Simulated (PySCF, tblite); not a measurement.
**C6H15GeN: geometry, infrared bands and NMR shifts**

Aim: predict the infrared bands and NMR shifts of C6H15GeN (`C[C@@H]1CCC[C@@H]1[GeH2][NH2]`).

The runs use tblite 0.8.0 and PySCF 2.14.0, with density-fitted response routines of our own; the level of theory stands in each step. All values are computed, except where a source is named. Atoms are numbered from 0 throughout.

**1. Starting geometry**

23 atoms, charge 0, multiplicity 1; geometry from: force field or distance geometry start.

Bonds of the start (Å): C0–C1 1.49, C1–C2 1.52, C2–C3 1.50, C3–C4 1.52, C4–C5 1.53, C5–Ge6 1.90, Ge6–N7 1.84, C5–C1 1.48, C0–H8 1.12, C0–H9 1.09, C0–H10 1.12, C1–H11 1.10, C2–H12 1.11, C2–H13 1.10, C3–H14 1.10, C3–H15 1.11, C4–H16 1.10, C4–H17 1.11, C5–H18 1.11, Ge6–H19 1.56, Ge6–H20 1.56, N7–H21 1.03, N7–H22 1.06.

**2. Geometry optimisation with GFN2-xTB**

What the job is given:

```
{"job": {"kind": "relax", "xc": "GFN2-xTB", "basis": "xTB"}, "charge": 0, "multiplicity": 1}
C     -0.821600     1.486400     0.307700
C     -0.814000     0.436100    -0.750800
C     -1.910400    -0.555900    -0.379400
C     -1.176500    -1.402900     0.618900
C      0.020900    -1.804000    -0.220200
C      0.381500    -0.436500    -0.801500
Ge     1.968900     0.136500     0.075400
N      2.048000     1.889000     0.639000
H     -1.881100     1.588800     0.668700
H     -0.209500     1.276500     1.184700
H     -0.610200     2.469400    -0.179700
H     -1.107100     0.845000    -1.733100
H     -2.775300    -0.059400     0.116200
H     -2.206300    -1.110100    -1.288300
H     -0.809800    -0.725500     1.409900
H     -1.754200    -2.268500     0.995400
H      0.838900    -2.207600     0.387700
H     -0.273100    -2.449600    -1.068800
H      0.625400    -0.626800    -1.869400
H      3.181400    -0.091200    -0.876400
H      2.177900    -0.764500     1.333300
H      2.468900     2.488500    -0.080400
H      2.632600     1.913100     1.521000
```

Run with:

```sh
$ OMP_NUM_THREADS=1 python probes_run.py task.json out
```

One launch serves the whole session: the jobs run in the order shown.

Standard output:

```text
step      E/eV     max force
  0    -688.74082    2.421
  1    -689.05231    1.088
  2    -689.16684    0.606
  3    -689.26107    0.602
  4    -689.32356    0.700
  5    -689.36813    0.542
  6    -689.39716    0.319
  7    -689.41563    0.308
  8    -689.43060    0.374
  9    -689.44359    0.341
 10    -689.45472    0.237
 11    -689.46615    0.283
 12    -689.47890    0.263
 13    -689.49194    0.353
 14    -689.50343    0.295
 15    -689.51262    0.186
 16    -689.52043    0.208
 17    -689.52848    0.195
 18    -689.53640    0.193
 19    -689.54357    0.196
 20    -689.55119    0.213
 21    -689.56044    0.226
 22    -689.57093    0.257
 23    -689.58126    0.249
 24    -689.59036    0.242
 25    -689.59855    0.230
 26    -689.60592    0.182
 27    -689.61117    0.124
 28    -689.61498    0.123
 29    -689.61884    0.124
 30    -689.62296    0.143
 31    -689.62673    0.144
 32    -689.62982    0.137
 33    -689.63274    0.130
 34    -689.63593    0.125
 35    -689.63882    0.211
 36    -689.64240    0.153
 37    -689.64592    0.122
 38    -689.64829    0.138
 39    -689.65185    0.134
 40    -689.65503    0.132
 41    -689.65774    0.108
 42    -689.65983    0.108
 43    -689.66188    0.100
 44    -689.66427    0.110
 45    -689.66719    0.124
 46    -689.67068    0.161
 47    -689.67432    0.173
 48    -689.67778    0.159
 49    -689.68106    0.133
 50    -689.68504    0.163
 51    -689.68931    0.199
 52    -689.69438    0.176
 53    -689.69885    0.142
 54    -689.70299    0.138
 55    -689.70636    0.163
 56    -689.70976    0.253
 57    -689.71268    0.179
 58    -689.71608    0.097
 59    -689.71740    0.106
 60    -689.71989    0.126
 61    -689.72173    0.124
 62    -689.72424    0.113
 63    -689.72697    0.112
 64    -689.73004    0.109
 65    -689.73299    0.128
 66    -689.73591    0.136
 67    -689.73834    0.117
 68    -689.74037    0.103
 69    -689.74231    0.108
 70    -689.74451    0.133
 71    -689.74700    0.169
 72    -689.74951    0.159
 73    -689.75175    0.102
 74    -689.75413    0.105
 75    -689.75667    0.137
 76    -689.75962    0.170
 77    -689.76270    0.150
 78    -689.76556    0.122
 79    -689.76716    0.087
 80    -689.76837    0.086
 81    -689.76918    0.059
 82    -689.77011    0.075
 83    -689.77097    0.059
 84    -689.77184    0.057
 85    -689.77255    0.048
 86    -689.77310    0.051
 87    -689.77362    0.046
 88    -689.77411    0.041
 89    -689.77454    0.043
 90    -689.77495    0.054
 91    -689.77536    0.051
 92    -689.77576    0.040
 93    -689.77614    0.039
 94    -689.77648    0.039
 95    -689.77685    0.050
 96    -689.77729    0.056
 97    -689.77783    0.050
 98    -689.77842    0.053
 99    -689.77900    0.054
100    -689.77948    0.062
101    -689.77994    0.051
102    -689.78043    0.044
103    -689.78098    0.043
104    -689.78128    0.034
105    -689.78151    0.024
106    -689.78165    0.024
107    -689.78179    0.022
108    -689.78189    0.023
109    -689.78199    0.020
110    -689.78209    0.020
111    -689.78220    0.024
112    -689.78230    0.022
113    -689.78244    0.023
114    -689.78260    0.023
115    -689.78280    0.026
116    -689.78301    0.033
117    -689.78321    0.030
118    -689.78342    0.035
119    -689.78361    0.030
120    -689.78377    0.026
121    -689.78387    0.021
122    -689.78397    0.014
123    -689.78405    0.021
124    -689.78413    0.019
125    -689.78417    0.014
126    -689.78420    0.013
127    -689.78423    0.016
128    -689.78428    0.018
129    -689.78434    0.019
130    -689.78439    0.018
131    -689.78444    0.014
132    -689.78449    0.014
133    -689.78455    0.019
134    -689.78463    0.022
135    -689.78470    0.017
136    -689.78477    0.016
137    -689.78484    0.017
138    -689.78491    0.025
139    -689.78498    0.036
140    -689.78503    0.018
141    -689.78507    0.015
142    -689.78510    0.016
143    -689.78513    0.017
144    -689.78517    0.016
145    -689.78524    0.027
146    -689.78534    0.033
147    -689.78545    0.029
148    -689.78557    0.034
149    -689.78570    0.037
150    -689.78589    0.053
151    -689.78623    0.065
152    -689.78674    0.068
153    -689.78732    0.080
154    -689.78791    0.058
155    -689.78838    0.040
156    -689.78876    0.043
157    -689.78906    0.086
158    -689.78982    0.079
159    -689.79064    0.058
160    -689.79068    0.197
161    -689.79250    0.116
162    -689.79373    0.082
163    -689.79503    0.169
164    -689.79665    0.107
165    -689.80018    0.085
166    -689.80203    0.095
167    -689.80344    0.083
168    -689.80403    0.186
169    -689.80492    0.237
170    -689.80754    0.072
171    -689.80856    0.062
172    -689.80945    0.075
173    -689.81050    0.081
174    -689.81109    0.047
175    -689.81189    0.098
176    -689.81275    0.067
177    -689.81384    0.063
178    -689.81540    0.115
179    -689.81664    0.086
180    -689.81762    0.076
181    -689.81819    0.056
182    -689.81847    0.120
183    -689.81943    0.061
184    -689.82008    0.041
185    -689.82112    0.069
186    -689.82175    0.065
187    -689.82225    0.043
188    -689.82279    0.053
189    -689.82312    0.060
190    -689.82357    0.051
191    -689.82402    0.034
192    -689.82446    0.042
193    -689.82494    0.076
194    -689.82548    0.084
195    -689.82602    0.067
196    -689.82651    0.077
197    -689.82678    0.079
198    -689.82732    0.091
199    -689.82779    0.083
200    -689.82843    0.059
201    -689.82892    0.043
202    -689.82932    0.043
203    -689.82980    0.042
204    -689.83029    0.052
205    -689.83073    0.050
206    -689.83109    0.052
207    -689.83143    0.038
208    -689.83182    0.060
209    -689.83226    0.058
210    -689.83270    0.042
211    -689.83305    0.052
212    -689.83344    0.052
213    -689.83399    0.084
214    -689.83474    0.091
215    -689.83561    0.070
216    -689.83650    0.051
217    -689.83723    0.062
218    -689.83786    0.092
219    -689.83861    0.063
220    -689.83958    0.063
221    -689.84057    0.086
222    -689.84114    0.089
223    -689.84166    0.094
224    -689.84212    0.053
225    -689.84248    0.041
226    -689.84278    0.053
227    -689.84308    0.041
228    -689.84328    0.032
229    -689.84344    0.025
230    -689.84359    0.023
231    -689.84373    0.026
232    -689.84385    0.028
233    -689.84394    0.017
234    -689.84400    0.014
235    -689.84403    0.014
236    -689.84406    0.013
237    -689.84408    0.008
```

Relaxation path: (not every step is listed)

```
step  energy from step 0 (eV)  largest force (eV/Å)
   0                   0.0000                2.4211
   1                  -0.3115                1.0877
   2                  -0.4260                0.6062
   3                  -0.5203                0.6022
   4                  -0.5827                0.6997
   5                  -0.6273                0.5424
   6                  -0.6563                0.3188
   7                  -0.6748                0.3081
   8                  -0.6898                0.3743
  30                  -0.8821                0.1426
  52                  -0.9536                0.1760
  74                  -1.0133                0.1048
  96                  -1.0365                0.0561
 118                  -1.0426                0.0348
 140                  -1.0442                0.0184
 162                  -1.0529                0.0816
 184                  -1.0793                0.0408
 206                  -1.0903                0.0516
 228                  -1.1025                0.0323
 232                  -1.1030                0.0281
 233                  -1.1031                0.0172
 234                  -1.1032                0.0142
 235                  -1.1032                0.0143
 236                  -1.1032                0.0128
 237                  -1.1033                0.0082
```

Distances of close pairs at the start and the end, largest changes first:

```
   bond  before (Å)  after (Å)  change (Å)
 C5–Ge6       1.902      1.994      +0.092
Ge6–H20       1.561      1.507      -0.055
 N7–H22       1.058      1.010      -0.049
  C1–C5       1.481      1.530      +0.049
  C2–C3       1.501      1.539      +0.038
  C0–H8       1.124      1.088      -0.035
Ge6–H19       1.558      1.527      -0.031
 C0–H10       1.117      1.088      -0.030
```

The end geometry stands in the next job.

**3. Harmonic vibrations with GFN2-xTB**

What the job is given:

```
{"job": {"kind": "ir", "xc": "GFN2-xTB", "basis": "xTB"}, "charge": 0, "multiplicity": 1}
C     -1.028714     1.830673    -0.102839
C     -1.011181     0.388467    -0.578647
C     -1.690214    -0.586357     0.394018
C     -0.945234    -1.924391     0.240933
C      0.072671    -1.695717    -0.876467
C      0.385105    -0.207653    -0.764644
Ge     1.654375     0.153096     0.730298
N      2.441481     1.767189     0.428595
H     -2.052782     2.187073    -0.007543
H     -0.536063     1.918263     0.864427
H     -0.503245     2.469313    -0.809547
H     -1.528425     0.335850    -1.545618
H     -1.595085    -0.211831     1.414459
H     -2.753168    -0.686152     0.174580
H     -0.417804    -2.169812     1.165331
H     -1.619966    -2.748904     0.011195
H      0.954391    -2.328628    -0.764903
H     -0.377648    -1.907666    -1.849958
H      0.849003     0.171340    -1.680944
H      2.661964    -0.991236     0.813613
H      1.074465     0.285547     2.114711
H      2.858493     1.892836    -0.482844
H      3.102827     2.085684     1.121870
```

Standard output:

```text
mode    cm-1     km/mol
  1      55.2      0.72
  2      87.5      0.05
  3     100.3      0.10
  4     142.6      0.23
  5     167.8      2.81
  6     195.3     28.67
  7     227.2      0.36
  8     271.8      0.68
  9     323.2      1.40
 10     416.1     28.38
 11     465.8     34.57
 12     521.0    196.10
 13     539.0     23.99
 14     596.2     59.75
 15     610.8     26.38
 16     652.8     30.24
 17     675.0    149.63
 18     695.6     73.36
 19     805.0    231.98
 20     830.5      5.87
 21     855.3    171.91
 22     866.7      2.26
 23     909.2      1.51
 24     953.8      0.96
 25     969.2      0.12
 26    1014.8      2.99
 27    1036.9      3.06
 28    1063.0      2.95
 29    1100.2      0.39
 30    1123.9      5.88
 31    1148.2      1.57
 32    1173.2      3.32
 33    1187.6      1.83
 34    1209.4      1.88
 35    1237.6      2.22
 36    1249.5      5.50
 37    1289.8      1.11
 38    1305.8      0.54
 39    1315.6      1.65
 40    1324.4      7.25
 41    1347.9      3.47
 42    1408.8      5.12
 43    1480.2      0.26
 44    1485.6      4.42
 45    1491.9      1.03
 46    1496.1      1.77
 47    1504.0     23.57
 48    1505.9      4.59
 49    1803.1    460.03
 50    1953.7    443.00
 51    2892.9     50.74
 52    2912.5     72.15
 53    2945.9     24.58
 54    2959.6     32.97
 55    2974.7     50.65
 56    2980.4     89.89
 57    2992.0     37.86
 58    3001.6     69.76
 59    3011.1     55.42
 60    3022.5     55.34
 61    3030.5     30.46
 62    3427.0      0.63
 63    3453.4      4.00
```

Which atoms move in the most intense modes:

```
cm⁻¹  km/mol                                  atoms
 521   196.1            N7 34 %, H21 20 %, H22 16 %
 675   149.6            H19 55 %, H21 12 %, N7 11 %
 696    73.4  C5 23 %, H20 20 %, H19 15 %, H22 11 %
 805   232.0  H21 32 %, H22 27 %, H20 18 %, N7 11 %
 855   171.9                     H20 54 %, H19 40 %
1803   460.0                               H19 96 %
1954   443.0                               H20 96 %
2980    89.9                     H12 51 %, H14 23 %
```

**4. NMR shieldings: PBE0/pcSseg-1**

Settings changed since step 3:

```diff
@@ -1,2 +1,2 @@
-{"job": {"kind": "ir", "xc": "GFN2-xTB", "basis": "xTB"}, "charge": 0, "multiplicity": 1}
+{"job": {"kind": "nmr", "xc": "PBE0", "basis": "pcSseg-1"}, "charge": 0, "multiplicity": 1}
 C     -1.028714     1.830673    -0.102839
```

Method: GIAO PBE0/pcSseg-1 NMR shielding, non-relativistic, gas phase.

Standard output:

```text
coarse grid: 80696 points
cycle   1  E = -2368.4434636936  dE =  1.388e-01  |g| = 1.003e+00  |ddm| = 4.279e+00
cycle   2  E = -2368.3680619790  dE =  7.540e-02  |g| = 1.132e+00  |ddm| = 1.337e+00
cycle   3  E = -2368.5547198378  dE = -1.867e-01  |g| = 1.355e-01  |ddm| = 8.956e-01
cycle   4  E = -2368.5583707233  dE = -3.651e-03  |g| = 5.185e-02  |ddm| = 1.504e-01
cycle   5  E = -2368.5588447532  dE = -4.740e-04  |g| = 6.514e-03  |ddm| = 4.088e-02
cycle   6  E = -2368.5588525410  dE = -7.788e-06  |g| = 2.501e-03  |ddm| = 8.735e-03
final grid: 171864 points
cycle   7  E = -2368.5588187652  dE =  1.339e-06  |g| = 3.549e-03  |ddm| = 6.902e-03
cycle   8  E = -2368.5588152249  dE =  3.540e-06  |g| = 5.231e-03  |ddm| = 8.281e-03
cycle   9  E = -2368.5588217812  dE = -6.556e-06  |g| = 2.267e-04  |ddm| = 4.933e-03
cycle  10  E = -2368.5588217929  dE = -1.169e-08  |g| = 3.435e-05  |ddm| = 2.385e-04
cycle  11  E = -2368.5588217931  dE = -2.115e-10  |g| = 6.908e-06  |ddm| = 3.011e-05
converged SCF energy = -2368.5588217931

GIAO shielding tensors (ppm)
atom      isotropic    diamagn.    paramagn.     s11        s22        s33       span
  0 C      163.562     246.284     -82.722    149.366    161.291    180.031     30.665
  1 C      145.271     247.431    -102.159    123.633    148.724    163.457     39.824
  2 C      153.447     248.905     -95.459    122.469    158.452    179.420     56.951
  3 C      159.091     249.687     -90.595    130.119    172.145    175.010     44.891
  4 C      151.933     248.572     -96.640    128.864    154.507    172.427     43.562
  5 C      143.848     249.468    -105.621    129.869    148.499    153.175     23.305
  6 Ge    1398.391    2756.676   -1358.285   1266.738   1391.355   1537.079    270.341
  7 N      267.021     315.957     -48.935    228.529    258.930    313.605     85.075
  8 H       30.328      29.180       1.148     25.240     27.683     38.059     12.819
  9 H       30.388      30.659      -0.271     25.581     31.679     33.904      8.323
 10 H       30.143      30.367      -0.224     25.584     28.098     36.747     11.164
 11 H       29.541      32.970      -3.429     25.977     26.701     35.946      9.970
 12 H       30.379      31.689      -1.310     27.123     28.622     35.392      8.269
 13 H       29.823      30.797      -0.974     24.736     27.705     37.029     12.293
 14 H       30.236      31.051      -0.815     26.952     27.531     36.225      9.273
 15 H       29.906      29.628       0.279     24.495     27.217     38.007     13.512
 16 H       29.839      31.420      -1.580     24.960     27.990     36.567     11.607
 17 H       29.883      31.371      -1.488     24.716     27.305     37.629     12.913
 18 H       30.003      33.810      -3.807     25.894     28.418     35.697      9.803
 19 H       26.907      30.062      -3.155     19.049     23.178     38.494     19.445
 20 H       26.959      30.364      -3.405     20.816     23.173     36.888     16.072
 21 H       32.242      31.529       0.713     23.777     29.180     43.769     19.993
 22 H       32.188      29.365       2.823     23.137     27.154     46.273     23.136
```

Run time: 52 s. Hardware: 1 thread of Intel Xeon Platinum 8488C, shared host; peak memory 1.2 GiB.

The references, computed at this level on geometries of the same kind, shield at (ppm): 1H TMS 31.72, 13C TMS 186.9, 15N NH3 267.7, 73Ge GeMe4 1331. Their shielding less the atom's gives the shift. The references are single molecules in the gas phase, so shifts against H2O, NH3, PH3, H3PO4 or CFCl3 are not on the usual liquid scales and can be off by tens of ppm. Atoms listed in one row are averaged.

```
      atoms                             environment  σ (ppm)  δ (ppm)
         C5                     sp3 CH bonded to Ge    143.8     43.1
         C1                        sp3 CH in a ring    145.3     41.7
         C4                       sp3 CH2 in a ring    151.9     35.0
         C2                       sp3 CH2 in a ring    153.4     33.5
         C3                       sp3 CH2 in a ring    159.1     27.8
         C0                           methyl carbon    163.6     23.4
        H19  hydrogen on a germanium bonded to C, N    26.91     4.81
        H20  hydrogen on a germanium bonded to C, N    26.96     4.76
        H11         hydrogen on an sp3 CH in a ring    29.54     2.18
        H13        hydrogen on an sp3 CH2 in a ring    29.82     1.89
        H16        hydrogen on an sp3 CH2 in a ring    29.84     1.88
        H17        hydrogen on an sp3 CH2 in a ring    29.88     1.83
        H15        hydrogen on an sp3 CH2 in a ring    29.91     1.81
        H18      hydrogen on an sp3 CH bonded to Ge    30.00     1.71
        H14        hydrogen on an sp3 CH2 in a ring    30.24     1.48
H8, H9, H10             hydrogen on a methyl carbon    30.29     1.43
        H12        hydrogen on an sp3 CH2 in a ring    30.38     1.34
   H21, H22     hydrogen on a nitrogen bonded to Ge    32.21    -0.50
        Ge6           germanium bonded to C, N, 2 H     1398      -67
         N7              nitrogen bonded to Ge, 2 H    267.0      0.7
```

Charges from the same density, by scheme (e):

```
atoms  Mulliken    IAO  Hirshfeld  ESP fit
   C0     -0.17  -0.41      -0.12    -0.69
   C1     -0.32  -0.09      -0.02     0.42
   C2     -0.15  -0.27      -0.07    -0.28
   C3     -0.23  -0.27      -0.07     0.05
   C4     -0.14  -0.25      -0.08    -0.34
   C5     -0.51  -0.34      -0.10    -0.13
  Ge6      0.59   0.72       0.37     0.64
   N7     -0.68  -0.81      -0.33    -1.04
```

Mayer bond orders: C0–C1 1.06, C1–C2 0.99, C2–C3 1.03, C3–C4 1.03, C4–C5 1.00, C5–Ge6 0.89, Ge6–N7 0.91, C5–C1 0.97.

Ring of atoms C1, C2, C3, C4, C5: NICS(0) -5.4, NICS(1) -4.3, NICS(1)zz -5.3 ppm (means of both faces).

**5. Summary of results**

| quantity | value |
| --- | --- |
| strongest single infrared mode (GFN2-xTB) | 1803 cm⁻¹, 460 km/mol |
| zero-point energy (GFN2-xTB) | 122.6 kcal/mol |
| 13C shifts against TMS (PBE0/pcSseg-1) | 43.1, 41.7, 35.0, 33.5, 27.8, 23.4 ppm |
| 1H shifts against TMS (PBE0/pcSseg-1, means over atoms taken as alike) | 4.81, 4.76, 2.18, 1.89, 1.88, 1.83, 1.81, 1.71, 1.48, 1.43, 1.34, -0.50 ppm |
| 73Ge shifts against GeMe4 (PBE0/pcSseg-1) | -67 ppm |
| 15N shifts against NH3 (PBE0/pcSseg-1) | 0.7 ppm |

**Reading.** The optimisation took 237 steps and gained 1.103 eV; among the close pairs (by a distance rule), C5–Ge6 changed most, from 1.902 to 1.994 Å. All 63 modes are real, so the xTB geometry is a minimum. The strongest single mode, at 1803 cm⁻¹, moves mainly H19. GFN2-xTB is a fitted tight-binding method: band positions and strengths are rough. Its intensities can rank the bands wrongly. At PBE0/pcSseg-1: Shielding is most anisotropic at Ge6 (span 270 ppm, paramagnetic term -1358 ppm). Spin-orbit coupling is left out, which matters for shieldings and couplings at and beside the heavy atoms.
